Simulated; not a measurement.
# Li3TaS4: what a guessed cell relaxes into, part 2 of 4

Aim: relax a trial structure of Li3TaS4 and see where it ends.

DFT PBE, scalar-relativistic, plane waves, PAW. Earlier steps stand in the parts before.

### 4 Rough relaxation on the coarse mesh

input.yaml

```yaml
crystal:
  lattice:
    - [6.73712021, 0.0, 0.0]
    - [-3.36856011, 5.83451725, 0.0]
    - [0.0, 0.0, 3.3011889]
  atoms:
    - { symbol: Li, position: [0.83333333, 0.16666667, 0.0] }
    - { symbol: Li, position: [0.83333333, 0.66666667, 0.0] }
    - { symbol: Li, position: [0.33333333, 0.16666667, 0.0] }
    - { symbol: Ta, position: [0.33333333, 0.66666667, 0.0] }
    - { symbol: S, position: [0.0, 0.5, 0.5] }
    - { symbol: S, position: [0.0, 0.0, 0.5] }
    - { symbol: S, position: [0.5, 0.5, 0.5] }
    - { symbol: S, position: [0.5, 0.0, 0.5] }
basis:
  ecutwfc: 420
kpoints:
  mp_grid: { grid: [3, 3, 6] }
hamiltonian:
  xc: pbe
scf:
  occupations: { method: gaussian, width: 0.1 }
  lower_state_search: "off"
output:
  forces: true
  stress: true
  eigenvalues: true
relax:
  adjacent_minimum: "off"
  f_tol: 0.04
  max_steps: 70
  cell: { stress_tol: 0.4 }
```

The run is started by

```bash
$ dft run input.yaml --threads 1 --pin off --max-ram 2560MiB --backend cpu --events-out ev --progress --plain --runs-dir out
```

Log:

```text
Warning: RAYON_NUM_THREADS=1 ignored (pool sized by the plan → 1); use --threads N
Engine: dft, x86_64-unknown-linux-gnu
Pseudopotentials: kind: paw
Pseudopotential: Li, paw, valence charge 3, recommended cutoff 420 eV (normal), Li.paw
Pseudopotential: Ta, paw, valence charge 13, recommended cutoff 420 eV (normal), Ta.paw
Pseudopotential: S, paw, valence charge 6, recommended cutoff 420 eV (normal), S.paw
Functional definition: PBE
  parameter kappa = 0.804
  parameter beta = 0.06672455060314922
  exchange = pbe_x(kappa = kappa, mu = beta*pi^2/3)
  correlation = pbe_c(beta = beta)
Crystal: 8 atoms, lattice volume = 129.763 Å³
Basis set: ecut = 420 eV, 2555 PW (Γ), exchange–correlation on 96×96×48 points (8 copies of the dense FFT grid, shifted against one another)
Bands: 31, of which v1, the nominal top of the filled ones, is band 23 counted from 1 (22 counted from 0)
Symmetry: 12 space group operations
Space group: P-6m2 (ITA 187), of the structure as read, at distance tolerance 5.1e-5 Å
k-points: 12 of 54 (time reversal used)
Non-local potential: Li, projectors of the file, l = 0: 3, l = 1: 2, l = 2: 1
Non-local potential: Ta, projectors of the file, l = 0: 3, l = 1: 2, l = 2: 2, l = 3: 1
Non-local potential: S, projectors of the file, l = 0: 2, l = 1: 2, l = 2: 2
PAW form: soft (Blöchl's): semilocal exchange-correlation on the pseudo side does not see the compensation charge
PAW one-centre angular grid: Li, 110 points (default); XC on 64 Gauss nodes
PAW one-centre angular grid: Ta, 590 points (default); XC on 64 Gauss nodes
PAW one-centre angular grid: S, 110 points (default); XC on 64 Gauss nodes
Initial density: superposition of atomic densities (neutral atoms: chi_scale 0, normalization atom), corrected by the library's trained network
Initial wavefunctions: pseudopotential atomic-orbital guess
Functional: x = pbe(κ = 0.804, μ = 0.2195149727645171), c = pbe(β = 0.06672455060314922)
SCF iter   1: F=—  HF=-14161.850538 eV  |F-HF|=—  |Δ(HF+E_count)|=         —  Δρ=5.60e-3  dr2=1.46e-1  ethr=1.77e-3  ⟨swp⟩=6.6  Hψ=1782  notcnv=0
preconditioner: auto → Resta (q_TF=auto, 2.295 Å⁻¹)  ε∞=5.6  [insulator: Δε(μ)=0.123 eV  Ē_g=8.600 eV  σ=0.100 eV  W_gap=0.51  n_scr=32 (ndim 8)  ℏωp=18.4 eV  f_vac=0.000  D(μ)=2.89/eV (n_scr^D=14)  ε∞_Penn≈5.6]
SCF iter   2: F=—  HF=-14161.835660 eV  |F-HF|=—  |Δ(HF+E_count)|=   1.49e-2  Δρ=2.76e-3  dr2=3.15e-2  ethr=3.18e-4  ⟨swp⟩=1.0  Hψ=468  notcnv=0
preconditioner: auto → Kerker (q_TF=auto, 2.295 Å⁻¹)  [metal: Δε(μ)=0.107 eV  Ē_g=8.580 eV  σ=0.100 eV  W_gap=0.45  n_scr=32 (ndim 8)  ℏωp=18.4 eV  f_vac=0.000  D(μ)=3.10/eV (n_scr^D=14)]
SCF iter   3: F=—  HF=-14161.832560 eV  |F-HF|=—  |Δ(HF+E_count)|=   3.10e-3  Δρ=5.48e-4  dr2=8.95e-4  ethr=6.85e-5  ⟨swp⟩=2.1  Hψ=446  notcnv=0
SCF iter   4: F=—  HF=-14161.832505 eV  |F-HF|=—  |Δ(HF+E_count)|=   5.48e-5  Δρ=1.90e-4  dr2=1.79e-4  ethr=1.95e-6  ⟨swp⟩=2.2  Hψ=501  notcnv=0
SCF iter   5: F=—  HF=-14161.832478 eV  |F-HF|=—  |Δ(HF+E_count)|=   2.71e-5  Δρ=7.34e-5  dr2=2.93e-5  ethr=3.88e-7  ⟨swp⟩=2.1  Hψ=506  notcnv=0
SCF iter   6: F=—  HF=-14161.832518 eV  |F-HF|=—  |Δ(HF+E_count)|=   3.99e-5  Δρ=2.33e-5  dr2=1.34e-6  ethr=6.37e-8  ⟨swp⟩=2.2  Hψ=515  notcnv=0
SCF iter   7: F=—  HF=-14161.832519 eV  |F-HF|=—  |Δ(HF+E_count)|=   7.50e-7  Δρ=6.60e-6  dr2=1.08e-7  ethr=2.91e-9  ⟨swp⟩=2.1  Hψ=511  notcnv=0
SCF iter   8: F=-14161.832519 eV  HF=-14161.832519 eV  |F-HF|=2.70e-9  |Δ(HF+E_count)|=   7.16e-8  Δρ=1.65e-6  dr2=5.68e-9  ethr=2.17e-10  ⟨swp⟩=9.0  Hψ=1549  notcnv=0
SCF 1 converged in 8 iterations: F = -14161.832519 eV  dr2 = 5.68e-9
relax step   1: F+E_penalty+E_count = -14161.83251858 eV  Δ(F+E_penalty+E_count) = +0.000e0 eV  max|allowed force component| = 1.515e0 eV/Å  Δτ_max = 0.0000 Å  P = -1.637 GPa  Ω = 129.763 Å³  (8 SCF iters, dr2 threshold 1.00e-7 eV, accepted)
Crystal: 8 atoms, lattice volume = 131.300 Å³
Basis set: ecut = 420 eV, 2597 PW (Γ), exchange–correlation on 96×96×48 points (8 copies of the dense FFT grid, shifted against one another)
Initial density: handed on by an earlier stage of this run
Initial wavefunctions: those handed on with the density
iter 1 solved again at ethr=8.65e-4 eV; its pass at ethr=3.10e-3 eV (dr2=3.98e-1 eV) is discarded
SCF iter   1: F=—  HF=-14162.697461 eV  |F-HF|=—  |Δ(HF+E_count)|=         —  Δρ=1.11e-2  dr2=4.00e-1  ethr=8.65e-4  ⟨swp⟩=1.2  Hψ=2306  notcnv=0
preconditioner: auto → Kerker (q_TF=auto, 2.291 Å⁻¹)  [metal: Δε(μ)=0.081 eV  Ē_g=9.036 eV  σ=0.100 eV  W_gap=0.43  n_scr=32 (ndim 8)  ℏωp=18.3 eV  f_vac=0.010  D(μ)=1.99/eV (n_scr^D=6)]
SCF iter   2: F=—  HF=-14162.641477 eV  |F-HF|=—  |Δ(HF+E_count)|=   5.60e-2  Δρ=6.18e-3  dr2=1.58e-1  ethr=8.65e-4  ⟨swp⟩=1.5  Hψ=378  notcnv=0
SCF iter   3: F=—  HF=-14162.606185 eV  |F-HF|=—  |Δ(HF+E_count)|=   3.53e-2  Δρ=1.44e-3  dr2=8.26e-3  ethr=3.44e-4  ⟨swp⟩=2.4  Hψ=563  notcnv=0
SCF iter   4: F=—  HF=-14162.604628 eV  |F-HF|=—  |Δ(HF+E_count)|=   1.56e-3  Δρ=5.02e-4  dr2=1.37e-3  ethr=1.80e-5  ⟨swp⟩=1.9  Hψ=525  notcnv=0
SCF iter   5: F=—  HF=-14162.604569 eV  |F-HF|=—  |Δ(HF+E_count)|=   5.90e-5  Δρ=2.35e-4  dr2=2.80e-4  ethr=2.98e-6  ⟨swp⟩=1.1  Hψ=343  notcnv=0
SCF iter   6: F=—  HF=-14162.604610 eV  |F-HF|=—  |Δ(HF+E_count)|=   4.12e-5  Δρ=9.23e-5  dr2=2.71e-5  ethr=6.08e-7  ⟨swp⟩=2.1  Hψ=508  notcnv=0
SCF iter   7: F=—  HF=-14162.604625 eV  |F-HF|=—  |Δ(HF+E_count)|=   1.52e-5  Δρ=3.02e-5  dr2=3.90e-6  ethr=5.90e-8  ⟨swp⟩=2.1  Hψ=498  notcnv=0
SCF iter   8: F=-14162.604626 eV  HF=-14162.604626 eV  |F-HF|=1.14e-7  |Δ(HF+E_count)|=   8.84e-7  Δρ=7.03e-6  dr2=2.46e-7  ethr=1.74e-9  ⟨swp⟩=9.4  Hψ=1666  notcnv=0
SCF 2 converged in 8 iterations: F = -14162.604626 eV  dr2 = 2.46e-7
relax step   2: F+E_penalty+E_count = -14162.60462598 eV  Δ(F+E_penalty+E_count) = -7.721e-1 eV  max|allowed force component| = 4.800e-1 eV/Å  Δτ_max = 0.1356 Å  P = +4.046 GPa  Ω = 131.300 Å³  energy of the carried Pulay correction = -1.078e-4 eV  (8 SCF iters, dr2 threshold 8.00e-7 eV, accepted)
Crystal: 8 atoms, lattice volume = 142.713 Å³
Basis set: ecut = 420 eV, 2771 PW (Γ), exchange–correlation on 96×96×48 points (8 copies of the dense FFT grid, shifted against one another)
iter 1 solved again at ethr=4.98e-4 eV; its pass at ethr=3.10e-3 eV (dr2=2.29e-1 eV) is discarded
SCF iter   1: F=—  HF=-14163.013739 eV  |F-HF|=—  |Δ(HF+E_count)|=         —  Δρ=9.10e-3  dr2=2.30e-1  ethr=4.98e-4  ⟨swp⟩=1.1  Hψ=2326  notcnv=0
preconditioner: auto → Resta (q_TF=auto, 2.259 Å⁻¹)  ε∞=4.9  [insulator: Δε(μ)=0.321 eV  Ē_g=8.876 eV  σ=0.100 eV  W_gap=0.98  n_scr=32 (ndim 8)  ℏωp=17.6 eV  f_vac=0.027  D(μ)=0.09/eV (n_scr^D=0)  ε∞_Penn≈4.9]
SCF iter   2: F=—  HF=-14162.970641 eV  |F-HF|=—  |Δ(HF+E_count)|=   4.31e-2  Δρ=4.43e-3  dr2=5.60e-2  ethr=4.98e-4  ⟨swp⟩=2.2  Hψ=533  notcnv=0
SCF iter   3: F=—  HF=-14162.962384 eV  |F-HF|=—  |Δ(HF+E_count)|=   8.26e-3  Δρ=1.17e-3  dr2=2.54e-3  ethr=1.22e-4  ⟨swp⟩=2.0  Hψ=514  notcnv=0  defer=10
SCF iter   4: F=—  HF=-14162.962979 eV  |F-HF|=—  |Δ(HF+E_count)|=   5.96e-4  Δρ=5.06e-4  dr2=1.36e-3  ethr=5.53e-6  ⟨swp⟩=2.0  Hψ=505  notcnv=0  defer=10
SCF iter   5: F=—  HF=-14162.962850 eV  |F-HF|=—  |Δ(HF+E_count)|=   1.29e-4  Δρ=2.26e-4  dr2=1.78e-4  ethr=2.96e-6  ⟨swp⟩=2.2  Hψ=446  notcnv=0  defer=10
SCF iter   6: F=—  HF=-14162.962842 eV  |F-HF|=—  |Δ(HF+E_count)|=   8.05e-6  Δρ=8.14e-5  dr2=1.37e-5  ethr=3.87e-7  ⟨swp⟩=2.0  Hψ=455  notcnv=0  defer=11
SCF iter   7: F=—  HF=-14162.962855 eV  |F-HF|=—  |Δ(HF+E_count)|=   1.33e-5  Δρ=2.00e-5  dr2=9.94e-7  ethr=2.99e-8  ⟨swp⟩=2.1  Hψ=506  notcnv=0  defer=11
SCF iter   8: F=-14162.962857 eV  HF=-14162.962857 eV  |F-HF|=4.37e-8  |Δ(HF+E_count)|=   1.64e-6  Δρ=5.17e-6  dr2=1.16e-7  ethr=1.74e-9  ⟨swp⟩=10.1  Hψ=1668  notcnv=0
SCF 3 converged in 8 iterations: F = -14162.962857 eV  dr2 = 1.16e-7
relax step   3: F+E_penalty+E_count = -14162.96285695 eV  Δ(F+E_penalty+E_count) = -3.582e-1 eV  max|allowed force component| = 2.802e-1 eV/Å  Δτ_max = 0.1508 Å  P = +0.776 GPa  Ω = 142.713 Å³  energy of the carried Pulay correction = -8.697e-4 eV  (8 SCF iters, dr2 threshold 8.00e-7 eV, accepted)
Crystal: 8 atoms, lattice volume = 152.527 Å³
Basis set: ecut = 420 eV, 3035 PW (Γ), exchange–correlation on 96×96×48 points (8 copies of the dense FFT grid, shifted against one another)
iter 1 solved again at ethr=1.23e-4 eV; its pass at ethr=3.10e-3 eV (dr2=5.68e-2 eV) is discarded
SCF iter   1: F=—  HF=-14163.003032 eV  |F-HF|=—  |Δ(HF+E_count)|=         —  Δρ=6.10e-3  dr2=5.74e-2  ethr=1.23e-4  ⟨swp⟩=1.2  Hψ=2125  notcnv=0
preconditioner: auto → Resta (q_TF=auto, 2.234 Å⁻¹)  ε∞=4.8  [insulator: Δε(μ)=0.618 eV  Ē_g=8.734 eV  σ=0.100 eV  W_gap=1.00  n_scr=32 (ndim 8)  ℏωp=17.0 eV  f_vac=0.048  D(μ)=0.00/eV (n_scr^D=0)  ε∞_Penn≈4.8]
SCF iter   2: F=—  HF=-14163.001486 eV  |F-HF|=—  |Δ(HF+E_count)|=   1.55e-3  Δρ=3.34e-3  dr2=1.51e-2  ethr=1.23e-4  ⟨swp⟩=1.1  Hψ=373  notcnv=0
SCF iter   3: F=—  HF=-14163.004012 eV  |F-HF|=—  |Δ(HF+E_count)|=   2.53e-3  Δρ=1.32e-3  dr2=6.95e-3  ethr=3.28e-5  ⟨swp⟩=2.4  Hψ=571  notcnv=0
SCF iter   4: F=—  HF=-14163.003558 eV  |F-HF|=—  |Δ(HF+E_count)|=   4.54e-4  Δρ=3.42e-4  dr2=3.06e-4  ethr=1.51e-5  ⟨swp⟩=2.0  Hψ=420  notcnv=0
SCF iter   5: F=—  HF=-14163.004234 eV  |F-HF|=—  |Δ(HF+E_count)|=   6.75e-4  Δρ=1.01e-4  dr2=3.01e-5  ethr=6.66e-7  ⟨swp⟩=2.1  Hψ=502  notcnv=0
SCF iter   6: F=—  HF=-14163.004276 eV  |F-HF|=—  |Δ(HF+E_count)|=   4.22e-5  Δρ=2.22e-5  dr2=2.20e-6  ethr=6.55e-8  ⟨swp⟩=2.0  Hψ=525  notcnv=0
SCF iter   7: F=-14163.004279 eV  HF=-14163.004279 eV  |F-HF|=1.36e-7  |Δ(HF+E_count)|=   3.45e-6  Δρ=6.59e-6  dr2=1.51e-7  ethr=1.74e-9  ⟨swp⟩=7.4  Hψ=1610  notcnv=0
SCF 4 converged in 7 iterations: F = -14163.004279 eV  dr2 = 1.51e-7
relax step   4: F+E_penalty+E_count = -14163.00427939 eV  Δ(F+E_penalty+E_count) = -4.142e-2 eV  max|allowed force component| = 2.785e-1 eV/Å  Δτ_max = 0.1124 Å  P = +0.309 GPa  Ω = 152.527 Å³  energy of the carried Pulay correction = -1.476e-3 eV  (7 SCF iters, dr2 threshold 8.00e-7 eV, accepted)
Crystal: 8 atoms, lattice volume = 150.653 Å³
Basis set: ecut = 420 eV, 2939 PW (Γ), exchange–correlation on 96×96×48 points (8 copies of the dense FFT grid, shifted against one another)
iter 1 solved again at ethr=8.68e-6 eV; its pass at ethr=3.10e-3 eV (dr2=3.99e-3 eV) is discarded
SCF iter   1: F=—  HF=-14163.032664 eV  |F-HF|=—  |Δ(HF+E_count)|=         —  Δρ=1.73e-3  dr2=3.81e-3  ethr=8.68e-6  ⟨swp⟩=2.0  Hψ=2032  notcnv=0
preconditioner: auto → Resta (q_TF=auto, 2.239 Å⁻¹)  ε∞=4.9  [insulator: Δε(μ)=0.421 eV  Ē_g=8.719 eV  σ=0.100 eV  W_gap=1.00  n_scr=32 (ndim 8)  ℏωp=17.1 eV  f_vac=0.033  D(μ)=0.02/eV (n_scr^D=0)  ε∞_Penn≈4.9]
SCF iter   2: F=—  HF=-14163.032697 eV  |F-HF|=—  |Δ(HF+E_count)|=   3.29e-5  Δρ=9.41e-4  dr2=1.05e-3  ethr=8.28e-6  ⟨swp⟩=1.1  Hψ=373  notcnv=0
SCF iter   3: F=—  HF=-14163.032866 eV  |F-HF|=—  |Δ(HF+E_count)|=   1.70e-4  Δρ=3.80e-4  dr2=5.46e-4  ethr=2.29e-6  ⟨swp⟩=2.2  Hψ=521  notcnv=0
SCF iter   4: F=—  HF=-14163.033106 eV  |F-HF|=—  |Δ(HF+E_count)|=   2.39e-4  Δρ=9.55e-5  dr2=2.71e-5  ethr=1.19e-6  ⟨swp⟩=2.0  Hψ=422  notcnv=0
SCF iter   5: F=—  HF=-14163.033121 eV  |F-HF|=—  |Δ(HF+E_count)|=   1.50e-5  Δρ=2.39e-5  dr2=2.25e-6  ethr=5.89e-8  ⟨swp⟩=2.0  Hψ=495  notcnv=0
SCF iter   6: F=-14163.033123 eV  HF=-14163.033123 eV  |F-HF|=2.03e-7  |Δ(HF+E_count)|=   1.96e-6  Δρ=7.38e-6  dr2=1.86e-7  ethr=1.74e-9  ⟨swp⟩=6.8  Hψ=1669  notcnv=0
SCF 5 converged in 6 iterations: F = -14163.033123 eV  dr2 = 1.86e-7
relax step   5: F+E_penalty+E_count = -14163.03312274 eV  Δ(F+E_penalty+E_count) = -2.884e-2 eV  max|allowed force component| = 1.482e-2 eV/Å  Δτ_max = 0.0319 Å  P = +0.171 GPa  Ω = 150.653 Å³  energy of the carried Pulay correction = -1.363e-3 eV  (6 SCF iters, dr2 threshold 8.00e-7 eV, accepted)
Basis set: ecut = 420 eV, 2939 PW (Γ), exchange–correlation on 100×100×48 points (8 copies of the dense FFT grid, shifted against one another)
Initial wavefunctions: pseudopotential atomic-orbital guess (no wavefunctions were taken with the density)
iter 1 solved again at ethr=8.94e-8 eV; its pass at ethr=3.10e-3 eV (dr2=4.11e-5 eV) is discarded
SCF iter   1: F=—  HF=-14163.034038 eV  |F-HF|=—  |Δ(HF+E_count)|=         —  Δρ=4.47e-4  dr2=1.70e-5  ethr=8.94e-8  ⟨swp⟩=3.0  Hψ=2647  notcnv=0
preconditioner: auto → Resta (q_TF=auto, 2.239 Å⁻¹)  ε∞=4.9  [insulator: Δε(μ)=0.417 eV  Ē_g=8.719 eV  σ=0.100 eV  W_gap=1.00  n_scr=32 (ndim 8)  ℏωp=17.1 eV  f_vac=0.035  D(μ)=0.02/eV (n_scr^D=0)  ε∞_Penn≈4.9]
SCF iter   2: F=—  HF=-14163.037414 eV  |F-HF|=—  |Δ(HF+E_count)|=   3.38e-3  Δρ=2.27e-4  dr2=3.68e-6  ethr=3.69e-8  ⟨swp⟩=2.0  Hψ=623  notcnv=0
SCF iter   3: F=—  HF=-14163.038588 eV  |F-HF|=—  |Δ(HF+E_count)|=   1.17e-3  Δρ=2.92e-5  dr2=5.31e-7  ethr=7.99e-9  ⟨swp⟩=2.2  Hψ=648  notcnv=0
SCF iter   4: F=—  HF=-14163.038603 eV  |F-HF|=—  |Δ(HF+E_count)|=   1.50e-5  Δρ=6.43e-6  dr2=1.11e-7  ethr=1.16e-9  ⟨swp⟩=2.5  Hψ=630  notcnv=0
SCF iter   5: F=—  HF=-14163.038604 eV  |F-HF|=—  |Δ(HF+E_count)|=   2.71e-7  Δρ=2.11e-6  dr2=1.18e-8  ethr=2.42e-10  ⟨swp⟩=2.0  Hψ=458  notcnv=0
SCF iter   6: F=-14163.038604 eV  HF=-14163.038604 eV  |F-HF|=5.28e-10  |Δ(HF+E_count)|=   2.76e-8  Δρ=4.77e-7  dr2=9.15e-10  ethr=1.11e-11  ⟨swp⟩=4.6  Hψ=1228  notcnv=0
SCF 6 converged in 6 iterations: F = -14163.038604 eV  dr2 = 9.15e-10
relax step   6: F+E_penalty+E_count = -14163.03860357 eV  Δ(F+E_penalty+E_count) = -5.481e-3 eV  max|allowed force component| = 1.607e-2 eV/Å  Δτ_max = 0.0000 Å  P = +0.215 GPa  Ω = 150.653 Å³  stress off target by 3.06e-1 GPa  SCF on the basis re-selected at this cell (its energy is not comparable with the rows above)  (6 SCF iters)
basis re-selected at this cell: Δ(F+E_penalty+E_count) = -5.481e-3 eV, ΔP = +0.044 GPa vs the last step (what re-selecting the basis moved, of the pressure what is left beyond the Pulay correction that the steps carried, after the strain that the cell walked since its last selection, with what the two solves' SCF thresholds leave and, on support functions, any second-order correction that the steps lacked; it is no measure of the basis error at this ecutwfc). The dense FFT grid was sized anew with the basis: this SCF ran on 50×50×24 points, the steps before it on 48×48×24, so part of this shift can come from that change (see relax.cell in the input reference). This SCF's stress stands 3.06e-1 GPa from its target on what of the cell is left free (relax.cell.stress_tol is 4.00e-1 GPa) and its largest allowed force component is 1.61e-2 eV/Å (relax.f_tol is 4.00e-2 eV/Å): within both
SCF converged after 6 iterations
Free energy (F): -14163.038604 eV
Harris-Foulkes:  -14163.038604 eV  (|F-HF|=5.28e-10)
Internal energy: -14163.038503 eV  (E = F + TS)
E sigma→0 (E₀):  -14163.038553 eV
Entropy (-TS):   -0.000101 eV (-0.013 meV/atom)
Fermi energy:    5.622092 eV
--- Per-component energies (eV) ---
  E_band       = -532.134329
  E_kinetic    = 859.163553
  E_local      = -2474.828181  (includes V_loc(G=0)·N_el)
  E_nonlocal   = 28.312072
  E_hartree    = 911.605567
  E_xc         = -640.641950
  E_vxc        = -597.190567  (∫ρ·V_xc dr)
  E_paw        = -10860.724017  (= ΣΔE_a)
  E_vpaw       = -170.803289  (= ΣTr[D̂ρ^β])
  E_aug_tail   = 0.000180  (compensation charges beyond the density's cutoff)
  E_ewald      = -1985.925727
  E_smearing   = -0.000101  (= −TS)
  E_closure    = -0.000000  (closes the sum)
  Σ components = -14163.038604   (vs F -14163.038604, Δ=0.00e0)
--- Forces (eV/Å), atoms counted from 1 ---
  atom   1  Li    -0.01283697     0.00741143    -0.00000000
  atom   2  Li     0.00000000    -0.01482286     0.00000000
  atom   3  Li     0.01283697     0.00741143     0.00000000
  atom   4  Ta     0.00000000     0.00000000     0.00000000
  atom   5  S      0.01391474     0.00803368     0.00000000
  atom   6  S      0.00000000     0.00000000    -0.00000000
  atom   7  S     -0.01391474     0.00803368    -0.00000000
  atom   8  S      0.00000000    -0.01606736     0.00000000
  max |Σ_I F_I| component: 9.37e-17 eV/Å
--- Stress (GPa, compression-positive) ---
        0.305640       0.000000       0.000000
        0.000000       0.305640       0.000000
        0.000000       0.000000       0.033923
  P = ⅓ Tr σ = 0.2151 GPa (2.151 kbar)
--- Band table (eV; the first three rows and the last of 12) ---
  k-point 0: bands = ["-63.2469", "-39.9478", "-39.9436", "-39.9436", "-29.7933", "-29.7933", "-29.4990", "-8.2542", "-7.0225", "-7.0225", "-5.9821", "-0.5242", "1.0887", "1.0887", "3.1667", "3.1667", "3.5377", "3.5377", "3.7268", "4.2321", "4.2321", "4.5671", "5.1959", "6.5393", "7.6296", "7.6296", "9.1205", "9.4804", "9.4804", "10.5966", "10.5966"]
  k-point 1: bands = ["-63.2431", "-39.9465", "-39.9425", "-39.9425", "-29.7812", "-29.7812", "-29.5935", "-7.9093", "-6.8956", "-6.8956", "-5.7592", "0.0075", "1.1175", "1.1175", "2.5170", "2.5170", "2.9864", "3.3878", "3.3878", "3.9494", "4.5422", "4.5422", "5.0194", "5.8166", "7.7696", "7.7696", "8.7696", "8.7696", "9.7362", "11.1832", "11.1832"]
  k-point 2: bands = ["-63.2354", "-39.9441", "-39.9402", "-39.9402", "-29.7776", "-29.7570", "-29.7570", "-7.1015", "-6.6253", "-6.6253", "-5.2292", "0.7120", "0.8382", "0.8382", "1.2627", "2.0648", "2.0648", "2.8722", "3.0450", "3.0450", "4.4736", "4.9583", "4.9583", "7.0805", "7.0805", "7.3581", "9.0870", "9.0870", "10.3071", "10.6645", "11.1251"]
  k-point 11: bands = ["-63.2316", "-39.9428", "-39.9391", "-39.9391", "-29.8675", "-29.7448", "-29.7448", "-6.5521", "-6.4965", "-6.4939", "-4.9437", "-0.2663", "0.7270", "0.8156", "1.3326", "1.6972", "1.8817", "2.4604", "3.4904", "3.7024", "3.7163", "4.9385", "5.1215", "6.0759", "6.3139", "8.8685", "9.6869", "9.7527", "10.3876", "10.6155", "11.0489"]
--- Relaxed structure (5 steps of the walk, 5 accepted, 1 SCFs on fresh bases) ---
  F+E_penalty+E_count = -14163.03860357 eV   max|allowed force component| = 1.607e-2 eV/Å   (the final SCF, on the basis selected at the relaxed cell)
  cell:  # Å, volume = 150.6526 Å³
    - [7.43791564375876, 3.187031773879786e-9, 0.0]
    - [-3.7189578246394306, 6.441423897107257, 0.0]
    - [0.0, 0.0, 3.1444421724226337]
  atoms:
    - { symbol: Li, position: [0.8594417502003757, 0.14055824979962406, 0.0] }
    - { symbol: Li, position: [0.8594417502003762, 0.7188835004007519, 0.0] }
    - { symbol: Li, position: [0.28111649959924806, 0.14055824979962406, 0.0] }
    - { symbol: Ta, position: [0.3333333333333334, 0.6666666666666667, 0.0] }
    - { symbol: S, position: [0.03878460547943752, 0.5193923027397187, 0.5] }
    - { symbol: S, position: [-1.8431137039948812e-17, 1.3464607619376367e-17, 0.5] }
    - { symbol: S, position: [0.48060769726028113, 0.5193923027397188, 0.5] }
    - { symbol: S, position: [0.480607697260281, -0.03878460547943753, 0.5] }
```

It took 75 s on 1 thread of AMD EPYC (Zen 3), shared host; peak memory 0.41 GiB.

Step by step:

```
step  E - E(step 1) (eV/cell)  largest force component (eV/Å)  pressure (GPa)  volume (Å³)
   1                   0.0000                          1.5149           -1.64       129.76
   2                  -0.7721                          0.4800            4.05       131.30
   3                  -1.1303                          0.2802            0.78       142.71
   4                  -1.1718                          0.2785            0.31       152.53
   5                  -1.2006                          0.0148            0.17       150.65
   6                  -1.2061                          0.0161            0.22       150.65
```

Step 1 is the start. Step 6 repeats the geometry before it on a plane-wave basis chosen anew for that cell, so its energy need not be comparable with the rows above.

|  | before | after | change |
| --- | --- | --- | --- |
| a (Å) | 6.737 | 7.438 | +10.4 % |
| b (Å) | 6.737 | 7.438 | +10.4 % |
| c (Å) | 3.301 | 3.144 | -4.7 % |
| volume (Å³/atom) | 16.22 | 18.83 | +16.1 % |
| shortest distance (Å) | 2.551 | 2.398 | -6.0 % |
| space group (0.01 Å) | P-6m2 | P-6m2 | same |

The run keeps the 12 symmetry operations of the start, so it could not have lowered the symmetry.

(Continued in part 3 of 4.)
